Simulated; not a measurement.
Wanted: the native input for a run.

```
Task                : single point
Functional          : HSE06
Dispersion          : D3(BJ)-ATM
Potentials or basis : JTH PAW
Cutoff              : 1290 eV (not typed: the program's choice for these potentials)
k mesh              : 5 × 5 × 3
Occupations         : fermi-dirac, width 0.05 eV
Spin                : no spin polarisation
```

Ta2C:

```
Ta C
1.0
     3.10590    0.00000    0.00000
    -1.55295    2.68979    0.00000
     0.00000    0.00000    4.94640
Ta C
2 1
Direct
  0.66667 0.33333 0.74799
  0.33333 0.66667 0.25201
  0.00000 0.00000 0.00000
```

The input as run:

input.yaml

```yaml
crystal:
  lattice:
    - [3.1059, 0.0, 0.0]
    - [-1.55295, 2.6897883016, 0.0]
    - [0.0, 0.0, 4.9464]
  atoms:
    - { symbol: Ta, position: [0.6666666667, 0.3333333333, 0.74799] }
    - { symbol: Ta, position: [0.3333333333, 0.6666666667, 0.25201] }
    - { symbol: C, position: [0.0, 0.0, 0.0] }
hamiltonian:
  xc: hse06
  pseudopotentials: { kind: paw, source: jth }
  dispersion: d3bjatm
kpoints:
  mp_grid: { grid: [5, 5, 3] }
scf:
  occupations: { method: fermi_dirac, width: 0.05 }
  eigensolver: { kind: davidson }
output:
  forces: true
  stress: true
  eigenvalues: true
  write_density: true
  write_potential: true
  elf: true
  volumetric_format: npy
```

Potentials or basis: JTH PAW.

The run is started by

```bash
$ dft run input.yaml --threads 2 --pin off --max-ram 5120MiB --backend cpu --events-out ev --progress --plain --runs-dir out
```

Results of the run:

| Item | Value |
| --- | --- |
| Pressure | -8.5 GPa |
| Largest force | 0.348 eV/Å |
| Band gap on the k mesh | none (metal or under the smearing width) |

Caveat: the k mesh is coarse (spacing up to 0.47 Å⁻¹), so the values aren't converged, least of all with exact exchange; pairwise dispersion overbinds metals, which lowers pressure and volume; the thresholds are loose for stress.

Wall time 47 s on 2 threads of Intel(R) Xeon(R) 6975P-C (Granite Rapids) (shared host), peak memory 3.1 GiB.
